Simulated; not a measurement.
# Rb2BN: what a guessed cell relaxes into, part 2 of 4

The task: take a trial cell of Rb2BN to zero force and stress.

DFT PBE, scalar-relativistic, plane waves, PAW. The steps go on from the part before.

### 4 A loose first relaxation

input.yaml

```yaml
crystal:
  lattice:
    - [3.85866992, 0.0, 0.0]
    - [-1.92933496, 3.34170618, 0.0]
    - [0.0, 0.0, 7.29548801]
  atoms:
    - { symbol: Rb, position: [0.33333333, 0.66666667, 0.06860344] }
    - { symbol: Rb, position: [0.66666667, 0.33333333, 0.45749111] }
    - { symbol: B, position: [0.66666667, 0.33333333, 0.98343582] }
    - { symbol: "N", position: [0.0, 0.0, 0.16806801] }
basis:
  ecutwfc: 420
kpoints:
  mp_grid: { grid: [6, 6, 4] }
hamiltonian:
  xc: pbe
scf:
  occupations: { method: gaussian, width: 0.1 }
  lower_state_search: "off"
output:
  forces: true
  stress: true
  eigenvalues: true
relax:
  adjacent_minimum: "off"
  f_tol: 0.04
  max_steps: 70
  cell: { stress_tol: 0.4 }
```

Command:

```console
$ dft run input.yaml --threads 1 --pin off --max-ram 2560MiB --backend cpu --events-out ev --progress --plain --runs-dir out
```

The log of the run:

```text
Warning: RAYON_NUM_THREADS=1 ignored (pool sized by the plan → 1); use --threads N
Engine: dft, aarch64-unknown-linux-gnu
Pseudopotentials: kind: paw
Pseudopotential: Rb, paw, valence charge 9, recommended cutoff 420 eV (normal), Rb.paw
Pseudopotential: B, paw, valence charge 3, recommended cutoff 420 eV (normal), B.paw
Pseudopotential: N, paw, valence charge 5, recommended cutoff 420 eV (normal), N.paw
Functional definition: PBE
  parameter kappa = 0.804
  parameter beta = 0.06672455060314922
  exchange = pbe_x(kappa = kappa, mu = beta*pi^2/3)
  correlation = pbe_c(beta = beta)
Crystal: 4 atoms, lattice volume = 94.072 Å³
Basis set: ecut = 420 eV, 1813 PW (Γ), exchange–correlation on 54×54×100 points (8 copies of the dense FFT grid, shifted against one another)
Bands: 17, of which v1, the nominal top of the filled ones, is band 13 counted from 1 (12 counted from 0)
Symmetry: 6 space group operations
Space group: P3m1 (ITA 156), of the structure as read, at distance tolerance 4.5e-5 Å
k-points: 24 of 144 (time reversal used)
Non-local potential: Rb, projectors of the file, l = 0: 3, l = 1: 2, l = 2: 2
Non-local potential: B, projectors of the file, l = 0: 2, l = 1: 2, l = 2: 1
Non-local potential: N, projectors of the file, l = 0: 2, l = 1: 2, l = 2: 1
PAW form: soft (Blöchl's): semilocal exchange-correlation on the pseudo side does not see the compensation charge
PAW one-centre angular grid: Rb, 110 points (default); XC on 64 Gauss nodes
PAW one-centre angular grid: B, 110 points (default); XC on 64 Gauss nodes
PAW one-centre angular grid: N, 110 points (default); XC on 64 Gauss nodes
Initial density: superposition of atomic densities (neutral atoms: chi_scale 0, normalization atom), corrected by the library's trained network
Initial wavefunctions: pseudopotential atomic-orbital guess
Functional: x = pbe(κ = 0.804, μ = 0.2195149727645171), c = pbe(β = 0.06672455060314922)
SCF iter   1: F=—  HF=-7065.410698 eV  |F-HF|=—  |Δ(HF+E_count)|=         —  Δρ=1.18e-2  dr2=2.88e-1  ethr=1.77e-3  ⟨swp⟩=6.4  Hψ=2395  notcnv=0
preconditioner: auto → LDOS  [insulator: Δε(μ)=0.227 eV  Ē_g=10.040 eV  σ=0.100 eV  W_gap=0.70  n_scr=22 (ndim 8)  ℏωp=18.0 eV  f_vac=0.076  D(μ)=1.16/eV (n_scr^D=2)  ε∞_Penn≈4.2  β→1.0]
SCF iter   2: F=—  HF=-7065.381989 eV  |F-HF|=—  |Δ(HF+E_count)|=   2.87e-2  Δρ=8.41e-3  dr2=1.46e-1  ethr=1.11e-3  ⟨swp⟩=2.3  Hψ=788  notcnv=0
SCF iter   3: F=—  HF=-7065.361650 eV  |F-HF|=—  |Δ(HF+E_count)|=   2.03e-2  Δρ=2.90e-3  dr2=1.77e-2  ethr=5.61e-4  ⟨swp⟩=2.0  Hψ=599  notcnv=0
SCF iter   4: F=—  HF=-7065.360101 eV  |F-HF|=—  |Δ(HF+E_count)|=   1.55e-3  Δρ=5.69e-4  dr2=8.91e-4  ethr=6.82e-5  ⟨swp⟩=1.7  Hψ=566  notcnv=0
SCF iter   5: F=—  HF=-7065.359901 eV  |F-HF|=—  |Δ(HF+E_count)|=   2.00e-4  Δρ=1.31e-4  dr2=1.91e-5  ethr=3.43e-6  ⟨swp⟩=2.0  Hψ=640  notcnv=0
SCF iter   6: F=—  HF=-7065.359909 eV  |F-HF|=—  |Δ(HF+E_count)|=   7.18e-6  Δρ=2.75e-5  dr2=9.44e-7  ethr=7.35e-8  ⟨swp⟩=2.7  Hψ=668  notcnv=0
SCF iter   7: F=-7065.359909 eV  HF=-7065.359909 eV  |F-HF|=1.45e-8  |Δ(HF+E_count)|=   8.73e-7  Δρ=7.10e-6  dr2=8.33e-8  ethr=3.85e-10  ⟨swp⟩=7.7  Hψ=2255  notcnv=0
SCF 1 converged in 7 iterations: F = -7065.359909 eV  dr2 = 8.33e-8
relax step   1: F+E_penalty+E_count = -7065.35990947 eV  Δ(F+E_penalty+E_count) = +0.000e0 eV  max|allowed force component| = 6.823e-1 eV/Å  Δτ_max = 0.0000 Å  P = +12.631 GPa  Ω = 94.072 Å³  (7 SCF iters, dr2 threshold 1.00e-7 eV, accepted)
Crystal: 4 atoms, lattice volume = 102.304 Å³
Basis set: ecut = 420 eV, 2005 PW (Γ), exchange–correlation on 54×54×100 points (8 copies of the dense FFT grid, shifted against one another)
Initial density: handed on by an earlier stage of this run
Initial wavefunctions: those handed on with the density
iter 1 solved again at ethr=4.74e-4 eV; its pass at ethr=3.10e-3 eV (dr2=1.23e-1 eV) is discarded
SCF iter   1: F=—  HF=-7066.388937 eV  |F-HF|=—  |Δ(HF+E_count)|=         —  Δρ=9.49e-3  dr2=1.23e-1  ethr=4.74e-4  ⟨swp⟩=1.0  Hψ=2872  notcnv=0
preconditioner: auto → LDOS  [insulator: Δε(μ)=0.164 eV  Ē_g=9.856 eV  σ=0.100 eV  W_gap=0.75  n_scr=22 (ndim 8)  ℏωp=17.2 eV  f_vac=0.142  D(μ)=0.57/eV (n_scr^D=2)  ε∞_Penn≈4.1  β→1.0]
SCF iter   2: F=—  HF=-7066.408470 eV  |F-HF|=—  |Δ(HF+E_count)|=   1.95e-2  Δρ=1.49e-2  dr2=3.90e-1  ethr=4.73e-4  ⟨swp⟩=2.1  Hψ=770  notcnv=0  recentre
preconditioner: auto → Resta (q_TF=auto, 2.171 Å⁻¹)  ε∞=4.1  [insulator: Δε(μ)=0.404 eV  Ē_g=9.806 eV  σ=0.100 eV  W_gap=0.91  n_scr=22 (ndim 8)  ℏωp=17.2 eV  f_vac=0.138  D(μ)=0.38/eV (n_scr^D=0)  ε∞_Penn≈4.1  β→0.5]
SCF iter   3: F=—  HF=-7066.370526 eV  |F-HF|=—  |Δ(HF+E_count)|=   3.79e-2  Δρ=3.20e-3  dr2=1.47e-2  ethr=4.73e-4  ⟨swp⟩=2.0  Hψ=762  notcnv=0
SCF iter   4: F=—  HF=-7066.368938 eV  |F-HF|=—  |Δ(HF+E_count)|=   1.59e-3  Δρ=6.92e-4  dr2=4.64e-4  ethr=5.65e-5  ⟨swp⟩=2.0  Hψ=478  notcnv=0
SCF iter   5: F=—  HF=-7066.369023 eV  |F-HF|=—  |Δ(HF+E_count)|=   8.50e-5  Δρ=1.67e-4  dr2=4.58e-5  ethr=1.78e-6  ⟨swp⟩=2.4  Hψ=577  notcnv=0
SCF iter   6: F=—  HF=-7066.369035 eV  |F-HF|=—  |Δ(HF+E_count)|=   1.28e-5  Δρ=5.07e-5  dr2=6.71e-6  ethr=1.76e-7  ⟨swp⟩=2.5  Hψ=561  notcnv=0
SCF iter   7: F=—  HF=-7066.369038 eV  |F-HF|=—  |Δ(HF+E_count)|=   2.33e-6  Δρ=2.37e-5  dr2=1.50e-6  ethr=2.58e-8  ⟨swp⟩=2.0  Hψ=452  notcnv=0
SCF iter   8: F=-7066.369038 eV  HF=-7066.369038 eV  |F-HF|=2.71e-8  |Δ(HF+E_count)|=   3.78e-7  Δρ=6.34e-6  dr2=8.42e-8  ethr=1.54e-9  ⟨swp⟩=6.7  Hψ=2006  notcnv=0
SCF 2 converged in 8 iterations: F = -7066.369038 eV  dr2 = 8.42e-8
relax step   2: F+E_penalty+E_count = -7066.36903812 eV  Δ(F+E_penalty+E_count) = -1.009e0 eV  max|allowed force component| = 4.398e-1 eV/Å  Δτ_max = 0.0381 Å  P = +7.462 GPa  Ω = 102.304 Å³  energy of the carried Pulay correction = -5.026e-3 eV  (8 SCF iters, dr2 threshold 4.00e-7 eV, accepted)
Crystal: 4 atoms, lattice volume = 109.850 Å³
Basis set: ecut = 420 eV, 2105 PW (Γ), exchange–correlation on 54×54×100 points (8 copies of the dense FFT grid, shifted against one another)
iter 1 solved again at ethr=6.70e-4 eV; its pass at ethr=3.10e-3 eV (dr2=1.74e-1 eV) is discarded
SCF iter   1: F=—  HF=-7067.025801 eV  |F-HF|=—  |Δ(HF+E_count)|=         —  Δρ=1.03e-2  dr2=1.74e-1  ethr=6.70e-4  ⟨swp⟩=1.0  Hψ=2878  notcnv=0
preconditioner: auto → LDOS  [insulator: Δε(μ)=0.175 eV  Ē_g=9.728 eV  σ=0.100 eV  W_gap=0.73  n_scr=22 (ndim 8)  ℏωp=16.6 eV  f_vac=0.164  D(μ)=0.53/eV (n_scr^D=2)  ε∞_Penn≈3.9  β→1.0]
SCF iter   2: F=—  HF=-7067.127931 eV  |F-HF|=—  |Δ(HF+E_count)|=   1.02e-1  Δρ=2.40e-2  dr2=1.27e0  ethr=6.68e-4  ⟨swp⟩=2.7  Hψ=789  notcnv=0  recentre
preconditioner: auto → Resta (q_TF=auto, 2.146 Å⁻¹)  ε∞=3.9  [insulator: Δε(μ)=0.494 eV  Ē_g=9.796 eV  σ=0.100 eV  W_gap=1.00  n_scr=22 (ndim 8)  ℏωp=16.6 eV  f_vac=0.160  D(μ)=0.00/eV (n_scr^D=0)  ε∞_Penn≈3.9  β→0.5]
SCF iter   3: F=—  HF=-7067.010988 eV  |F-HF|=—  |Δ(HF+E_count)|=   1.17e-1  Δρ=2.88e-3  dr2=8.47e-3  ethr=6.68e-4  ⟨swp⟩=2.2  Hψ=773  notcnv=0
SCF iter   4: F=—  HF=-7067.010564 eV  |F-HF|=—  |Δ(HF+E_count)|=   4.25e-4  Δρ=7.43e-4  dr2=1.45e-3  ethr=3.26e-5  ⟨swp⟩=2.1  Hψ=531  notcnv=0
SCF iter   5: F=—  HF=-7067.010457 eV  |F-HF|=—  |Δ(HF+E_count)|=   1.06e-4  Δρ=1.42e-4  dr2=3.69e-5  ethr=5.58e-6  ⟨swp⟩=1.1  Hψ=410  notcnv=0
SCF iter   6: F=—  HF=-7067.010514 eV  |F-HF|=—  |Δ(HF+E_count)|=   5.66e-5  Δρ=6.89e-5  dr2=1.02e-5  ethr=1.42e-7  ⟨swp⟩=2.8  Hψ=650  notcnv=0
SCF iter   7: F=—  HF=-7067.010519 eV  |F-HF|=—  |Δ(HF+E_count)|=   5.09e-6  Δρ=1.43e-5  dr2=5.57e-7  ethr=3.94e-8  ⟨swp⟩=2.1  Hψ=503  notcnv=0
SCF iter   8: F=-7067.010519 eV  HF=-7067.010519 eV  |F-HF|=9.62e-9  |Δ(HF+E_count)|=   2.85e-7  Δρ=5.15e-6  dr2=5.12e-8  ethr=1.54e-9  ⟨swp⟩=6.7  Hψ=1942  notcnv=0
SCF 3 converged in 8 iterations: F = -7067.010519 eV  dr2 = 5.12e-8
relax step   3: F+E_penalty+E_count = -7067.01051909 eV  Δ(F+E_penalty+E_count) = -6.415e-1 eV  max|allowed force component| = 4.310e-1 eV/Å  Δτ_max = 0.0964 Å  P = +4.025 GPa  Ω = 109.850 Å³  energy of the carried Pulay correction = -9.278e-3 eV  (8 SCF iters, dr2 threshold 4.00e-7 eV, accepted)
[... from here on, the SCF cycles and remarks between the steps are left out ...]
relax step   4: F+E_penalty+E_count = -7067.38671049 eV  Δ(F+E_penalty+E_count) = -3.762e-1 eV  max|allowed force component| = 4.163e-1 eV/Å  Δτ_max = 0.1316 Å  P = +1.302 GPa  Ω = 115.994 Å³  energy of the carried Pulay correction = -1.252e-2 eV  (9 SCF iters, dr2 threshold 4.00e-7 eV, accepted)
relax step   5: F+E_penalty+E_count = -7067.51709788 eV  Δ(F+E_penalty+E_count) = -1.304e-1 eV  max|allowed force component| = 3.306e-1 eV/Å  Δτ_max = 0.1943 Å  P = -0.016 GPa  Ω = 117.359 Å³  energy of the carried Pulay correction = -1.321e-2 eV  (9 SCF iters, dr2 threshold 4.00e-7 eV, accepted)
relax step   6: F+E_penalty+E_count = -7067.60872719 eV  Δ(F+E_penalty+E_count) = -9.163e-2 eV  max|allowed force component| = 3.435e-1 eV/Å  Δτ_max = 0.2000 Å  P = -0.316 GPa  Ω = 114.918 Å³  energy of the carried Pulay correction = -1.196e-2 eV  (8 SCF iters, dr2 threshold 4.00e-7 eV, accepted)
relax step   7: F+E_penalty+E_count = -7067.69961012 eV  Δ(F+E_penalty+E_count) = -9.088e-2 eV  max|allowed force component| = 2.714e-1 eV/Å  Δτ_max = 0.1951 Å  P = -0.758 GPa  Ω = 112.690 Å³  energy of the carried Pulay correction = -1.080e-2 eV  (8 SCF iters, dr2 threshold 4.00e-7 eV, accepted)
relax step   8: F+E_penalty+E_count = -7067.80370230 eV  Δ(F+E_penalty+E_count) = -1.041e-1 eV  max|allowed force component| = 1.488e-1 eV/Å  Δτ_max = 0.1953 Å  P = -1.220 GPa  Ω = 109.605 Å³  energy of the carried Pulay correction = -9.145e-3 eV  (8 SCF iters, dr2 threshold 4.00e-7 eV, accepted)
relax step   9: F+E_penalty+E_count = -7067.94905988 eV  Δ(F+E_penalty+E_count) = -1.454e-1 eV  max|allowed force component| = 2.143e-1 eV/Å  Δτ_max = 0.1955 Å  P = -1.659 GPa  Ω = 104.705 Å³  energy of the carried Pulay correction = -6.414e-3 eV  (9 SCF iters, dr2 threshold 4.00e-7 eV, accepted)
relax step  10: F+E_penalty+E_count = -7068.19046533 eV  Δ(F+E_penalty+E_count) = -2.414e-1 eV  max|allowed force component| = 2.708e-1 eV/Å  Δτ_max = 0.1360 Å  P = -1.735 GPa  Ω = 98.234 Å³  energy of the carried Pulay correction = -2.595e-3 eV  (7 SCF iters, dr2 threshold 4.00e-7 eV, accepted)
relax step  11: F+E_penalty+E_count = -7068.46079052 eV  Δ(F+E_penalty+E_count) = -2.703e-1 eV  max|allowed force component| = 4.076e-1 eV/Å  Δτ_max = 0.1026 Å  P = -1.713 GPa  Ω = 92.033 Å³  energy of the carried Pulay correction = +1.313e-3 eV  (8 SCF iters, dr2 threshold 4.00e-7 eV, accepted)
relax step  12: F+E_penalty+E_count = -7068.77338668 eV  Δ(F+E_penalty+E_count) = -3.126e-1 eV  max|allowed force component| = 5.784e-1 eV/Å  Δτ_max = 0.0622 Å  P = -1.498 GPa  Ω = 86.134 Å³  energy of the carried Pulay correction = +5.282e-3 eV  (8 SCF iters, dr2 threshold 4.00e-7 eV, accepted)
relax step  13: F+E_penalty+E_count = -7069.14768827 eV  Δ(F+E_penalty+E_count) = -3.743e-1 eV  max|allowed force component| = 8.967e-1 eV/Å  Δτ_max = 0.0612 Å  P = -0.948 GPa  Ω = 80.342 Å³  energy of the carried Pulay correction = +9.439e-3 eV  (9 SCF iters, dr2 threshold 4.00e-7 eV, accepted)
relax step  14: F+E_penalty+E_count = -7069.63353588 eV  Δ(F+E_penalty+E_count) = -4.858e-1 eV  max|allowed force component| = 1.136e0 eV/Å  Δτ_max = 0.0685 Å  P = +0.208 GPa  Ω = 74.685 Å³  energy of the carried Pulay correction = +1.378e-2 eV  (11 SCF iters, dr2 threshold 4.00e-7 eV, accepted)
relax step  15: F+E_penalty+E_count = -7070.20778889 eV  Δ(F+E_penalty+E_count) = -5.743e-1 eV  max|allowed force component| = 1.022e0 eV/Å  Δτ_max = 0.1718 Å  P = +2.839 GPa  Ω = 68.622 Å³  energy of the carried Pulay correction = +1.876e-2 eV  (11 SCF iters, dr2 threshold 4.00e-7 eV, accepted)
relax step  16: F+E_penalty+E_count = -7070.52318836 eV  Δ(F+E_penalty+E_count) = -3.154e-1 eV  max|allowed force component| = 5.090e-1 eV/Å  Δτ_max = 0.1948 Å  P = +3.909 GPa  Ω = 68.088 Å³  energy of the carried Pulay correction = +1.922e-2 eV  (8 SCF iters, dr2 threshold 4.00e-7 eV, accepted)
relax step  17: F+E_penalty+E_count = -7070.69887168 eV  Δ(F+E_penalty+E_count) = -1.757e-1 eV  max|allowed force component| = 2.905e-1 eV/Å  Δτ_max = 0.0672 Å  P = +4.196 GPa  Ω = 67.592 Å³  energy of the carried Pulay correction = +1.965e-2 eV  (10 SCF iters, dr2 threshold 4.00e-7 eV, accepted)
relax step  18: F+E_penalty+E_count = -7070.67250787 eV  Δ(F+E_penalty+E_count) = +2.636e-2 eV  max|allowed force component| = 8.482e-1 eV/Å  Δτ_max = 0.1053 Å  P = -2.249 GPa  Ω = 77.064 Å³  energy of the carried Pulay correction = +1.192e-2 eV  (11 SCF iters, dr2 threshold 4.00e-7 eV, rejected (line search))
relax step  19: F+E_penalty+E_count = -7070.76684109 eV  Δ(F+E_penalty+E_count) = -6.797e-2 eV  max|allowed force component| = 8.366e-2 eV/Å  Δτ_max = 0.0372 Å  P = +1.248 GPa  Ω = 70.858 Å³  energy of the carried Pulay correction = +1.688e-2 eV  (12 SCF iters, accepted)
relax step  20: F+E_penalty+E_count = -7070.78587350 eV  Δ(F+E_penalty+E_count) = -1.903e-2 eV  max|allowed force component| = 6.932e-2 eV/Å  Δτ_max = 0.0293 Å  P = +0.366 GPa  Ω = 72.207 Å³  energy of the carried Pulay correction = +1.577e-2 eV  (8 SCF iters, dr2 threshold 4.00e-7 eV, accepted)
relax step  21: F+E_penalty+E_count = -7070.78701582 eV  Δ(F+E_penalty+E_count) = -1.142e-3 eV  max|allowed force component| = 1.028e-2 eV/Å  Δτ_max = 0.0093 Å  P = -0.006 GPa  Ω = 72.783 Å³  energy of the carried Pulay correction = +1.530e-2 eV  (7 SCF iters, dr2 threshold 4.00e-7 eV, accepted)
relax step  22: F+E_penalty+E_count = -7070.88382283 eV  Δ(F+E_penalty+E_count) = -9.681e-2 eV  max|allowed force component| = 2.817e-2 eV/Å  Δτ_max = 0.0000 Å  P = +0.997 GPa  Ω = 72.783 Å³  stress off target by 2.86e0 GPa  SCF on the basis re-selected at this cell (its energy is not comparable with the rows above)  (9 SCF iters)
relax step  23: F+E_penalty+E_count = -7070.90116617 eV  Δ(F+E_penalty+E_count) = -1.734e-2 eV  max|allowed force component| = 2.140e-2 eV/Å  Δτ_max = 0.0239 Å  P = +0.306 GPa  Ω = 74.300 Å³  energy of the carried Pulay correction = -1.635e-3 eV  (8 SCF iters, dr2 threshold 4.00e-7 eV, accepted)
relax step  24: F+E_penalty+E_count = -7070.90251355 eV  Δ(F+E_penalty+E_count) = -1.347e-3 eV  max|allowed force component| = 1.759e-2 eV/Å  Δτ_max = 0.0195 Å  P = -0.015 GPa  Ω = 75.225 Å³  energy of the carried Pulay correction = -2.615e-3 eV  (8 SCF iters, dr2 threshold 4.00e-7 eV, accepted)
Basis set: ecut = 420 eV, 1401 PW (Γ), exchange–correlation on 48×48×144 points (8 copies of the dense FFT grid, shifted against one another)
iter 1 solved again at ethr=6.76e-7 eV; its pass at ethr=3.10e-3 eV (dr2=1.76e-4 eV) is discarded
SCF iter   1: F=—  HF=-7070.906010 eV  |F-HF|=—  |Δ(HF+E_count)|=         —  Δρ=1.60e-4  dr2=3.79e-6  ethr=6.76e-7  ⟨swp⟩=3.3  Hψ=3786  notcnv=0
preconditioner: auto → none  [metal: Δε(μ)=0.041 eV  Ē_g=12.638 eV  σ=0.100 eV  W_gap=0.22  n_scr=6 (ndim 8)  ℏωp=20.1 eV  f_vac=0.000  D(μ)=2.68/eV (n_scr^D=24)]
SCF iter   2: F=—  HF=-7070.906017 eV  |F-HF|=—  |Δ(HF+E_count)|=   7.46e-6  Δρ=7.90e-5  dr2=2.25e-6  ethr=1.46e-8  ⟨swp⟩=2.0  Hψ=682  notcnv=0
SCF iter   3: F=—  HF=-7070.906021 eV  |F-HF|=—  |Δ(HF+E_count)|=   3.38e-6  Δρ=5.20e-5  dr2=1.79e-5  ethr=8.66e-9  ⟨swp⟩=2.0  Hψ=615  notcnv=0  recentre
SCF iter   4: F=—  HF=-7070.906020 eV  |F-HF|=—  |Δ(HF+E_count)|=   8.60e-7  Δρ=1.93e-5  dr2=6.76e-7  ethr=8.66e-9  ⟨swp⟩=2.0  Hψ=568  notcnv=0
SCF iter   5: F=—  HF=-7070.906020 eV  |F-HF|=—  |Δ(HF+E_count)|=   1.12e-7  Δρ=1.02e-5  dr2=2.66e-7  ethr=2.60e-9  ⟨swp⟩=2.0  Hψ=439  notcnv=0
SCF iter   6: F=—  HF=-7070.906020 eV  |F-HF|=—  |Δ(HF+E_count)|=   2.16e-8  Δρ=3.71e-6  dr2=9.31e-9  ethr=1.02e-9  ⟨swp⟩=1.3  Hψ=415  notcnv=0
SCF iter   7: F=-7070.906020 eV  HF=-7070.906020 eV  |F-HF|=1.00e-10  |Δ(HF+E_count)|=   5.54e-9  Δρ=7.44e-7  dr2=2.08e-10  ethr=9.85e-12  ⟨swp⟩=3.2  Hψ=1681  notcnv=0
SCF 25 converged in 7 iterations: F = -7070.906020 eV  dr2 = 2.08e-10
relax step  25: F+E_penalty+E_count = -7070.90601991 eV  Δ(F+E_penalty+E_count) = -3.506e-3 eV  max|allowed force component| = 1.709e-2 eV/Å  Δτ_max = 0.0000 Å  P = +0.049 GPa  Ω = 75.225 Å³  stress off target by 1.18e-1 GPa  SCF on the basis re-selected at this cell (its energy is not comparable with the rows above)  (7 SCF iters)
basis re-selected at this cell: Δ(F+E_penalty+E_count) = -3.506e-3 eV, ΔP = +0.065 GPa vs the last step (what re-selecting the basis moved, of the pressure what is left beyond the Pulay correction that the steps carried, after the strain that the cell walked since its last selection, with what the two solves' SCF thresholds leave and, on support functions, any second-order correction that the steps lacked; it is no measure of the basis error at this ecutwfc). The dense FFT grid was sized anew with the basis: this SCF ran on 24×24×72 points, the steps before it on 24×24×64, so part of this shift can come from that change (see relax.cell in the input reference). This SCF's stress stands 1.18e-1 GPa from its target on what of the cell is left free (relax.cell.stress_tol is 4.00e-1 GPa) and its largest allowed force component is 1.71e-2 eV/Å (relax.f_tol is 4.00e-2 eV/Å): within both
SCF converged after 7 iterations
Free energy (F): -7070.906020 eV
Harris-Foulkes:  -7070.906020 eV  (|F-HF|=1.00e-10)
Internal energy: -7070.892641 eV  (E = F + TS)
E sigma→0 (E₀):  -7070.899330 eV
Entropy (-TS):   -0.013379 eV (-3.345 meV/atom)
Fermi energy:    9.878845 eV
--- Per-component energies (eV) ---
  E_band       = -98.761490
  E_kinetic    = 563.818869
  E_local      = -1448.397758  (includes V_loc(G=0)·N_el)
  E_nonlocal   = 401.845563
  E_hartree    = 433.731374
  E_xc         = -353.879288
  E_vxc        = -389.440630  (∫ρ·V_xc dr)
  E_paw        = -5440.669742  (= ΣΔE_a)
  E_vpaw       = -94.050373  (= ΣTr[D̂ρ^β])
  E_aug_tail   = 0.000087  (compensation charges beyond the density's cutoff)
  E_ewald      = -1227.341746
  E_smearing   = -0.013379  (= −TS)
  E_closure    = -0.000000  (closes the sum)
  Σ components = -7070.906020   (vs F -7070.906020, Δ=0.00e0)
--- Forces (eV/Å), atoms counted from 1 ---
  atom   1  Rb    -0.00000000     0.00000000    -0.00917271
  atom   2  Rb    -0.00000000     0.00000000     0.00782422
  atom   3  B      0.00000000    -0.00000000    -0.01572980
  atom   4  N     -0.00000000     0.00000000     0.01708766
  max |Σ_I F_I| component: 9.37e-6 eV/Å
--- Stress (GPa, compression-positive) ---
        0.015241       0.000000      -0.000000
        0.000000       0.015241      -0.000000
       -0.000000      -0.000000       0.117986
  P = ⅓ Tr σ = 0.0495 GPa (0.495 kbar)
--- Band table (eV; the first three rows and the last of 24) ---
  k-point 0: bands = ["-20.8157", "-20.1796", "-7.9113", "-4.6068", "-3.9702", "-2.3792", "-2.3792", "-1.7414", "-1.7414", "3.9925", "5.8337", "5.8337", "8.2237", "10.4169", "10.9570", "11.2122", "13.6649"]
  k-point 1: bands = ["-20.8157", "-20.1796", "-7.9097", "-4.6430", "-3.9290", "-2.3792", "-2.3792", "-1.7414", "-1.7414", "3.9421", "5.8335", "5.8335", "8.4556", "10.2492", "10.6886", "11.3859", "13.8149"]
  k-point 2: bands = ["-20.8157", "-20.1797", "-7.9080", "-4.6755", "-3.8915", "-2.3792", "-2.3792", "-1.7414", "-1.7414", "3.8935", "5.8334", "5.8334", "8.7714", "9.9136", "10.6110", "11.4565", "13.9773"]
  k-point 23: bands = ["-19.7063", "-19.0641", "-5.9620", "-5.5763", "-5.4452", "-4.9813", "-4.8344", "-3.5930", "-2.9580", "1.0102", "2.0842", "6.2638", "9.1734", "11.9959", "12.2661", "13.0571", "13.0928"]
--- Relaxed structure (23 steps of the walk, 22 accepted, 2 SCFs on fresh bases) ---
  F+E_penalty+E_count = -7070.90601991 eV   max|allowed force component| = 1.709e-2 eV/Å   (the final SCF, on the basis selected at the relaxed cell)
  cell:  # Å, volume = 75.2254 Å³
    - [2.9960296871930967, -6.384820341931722e-17, 5.089228400730257e-17]
    - [-1.4980148435965484, 2.594637819601568, -2.544614200365128e-17]
    - [9.622073285008035e-17, 6.232928097295357e-33, 9.677026025350129]
  atoms:
    - { symbol: Rb, position: [0.33333333333333315, 0.6666666666666666, -0.09667414020615352] }
    - { symbol: Rb, position: [0.6666666666666666, 0.33333333333333326, 0.44675367961751583] }
    - { symbol: B, position: [0.6666666666666666, 0.33333333333333326, 1.1514770136970909] }
    - { symbol: N, position: [-6.28303181691376e-17, 2.7755575719026453e-17, 0.17604182689154704] }
```

It took 3.4 min on 1 thread of Arm Neoverse N1, shared host; peak memory 0.39 GiB.

The steps of the relaxation:

```csv
step,energy from step 1 (eV/cell),largest force component (eV/Å),pressure (GPa),volume (Å³)
1,0.0000,0.6823,12.63,94.07
2,-1.0091,0.4398,7.46,102.30
3,-1.6506,0.4310,4.03,109.85
4,-2.0268,0.4163,1.30,115.99
5,-2.1572,0.3306,-0.02,117.36
6,-2.2488,0.3435,-0.32,114.92
7,-2.3397,0.2714,-0.76,112.69
8,-2.4438,0.1488,-1.22,109.60
9,-2.5892,0.2143,-1.66,104.70
10,-2.8306,0.2708,-1.74,98.23
11,-3.1009,0.4076,-1.71,92.03
12,-3.4135,0.5784,-1.50,86.13
13,-3.7878,0.8967,-0.95,80.34
14,-4.2736,1.1359,0.21,74.68
15,-4.8479,1.0220,2.84,68.62
16,-5.1633,0.5090,3.91,68.09
17,-5.3390,0.2905,4.20,67.59
18,-5.3126,0.8482,-2.25,77.06
19,-5.4069,0.0837,1.25,70.86
20,-5.4260,0.0693,0.37,72.21
21,-5.4271,0.0103,-0.01,72.78
22,-5.5239,0.0282,1.00,72.78
23,-5.5413,0.0214,0.31,74.30
24,-5.5426,0.0176,-0.02,75.23
25,-5.5461,0.0171,0.05,75.23
```

Step 1 is the start. Steps 22, 25 each repeat the geometry before them on a plane-wave basis chosen anew, so the energy can jump there without any move. Step 18 was tried and not accepted.

|  | before | after | change |
| --- | --- | --- | --- |
| a (Å) | 3.859 | 2.996 | -22.4 % |
| b (Å) | 3.859 | 2.996 | -22.4 % |
| c (Å) | 7.295 | 9.677 | +32.6 % |
| volume (Å³/atom) | 23.52 | 18.81 | -20.0 % |
| shortest distance (Å) | 2.313 | 1.746 | -24.5 % |
| space group (0.01 Å) | P3m1 | P3m1 | same |

Forces and stress were held to the start's 6 operations: a distortion of lower symmetry was not tested.

(Continued in part 3 of 4.)
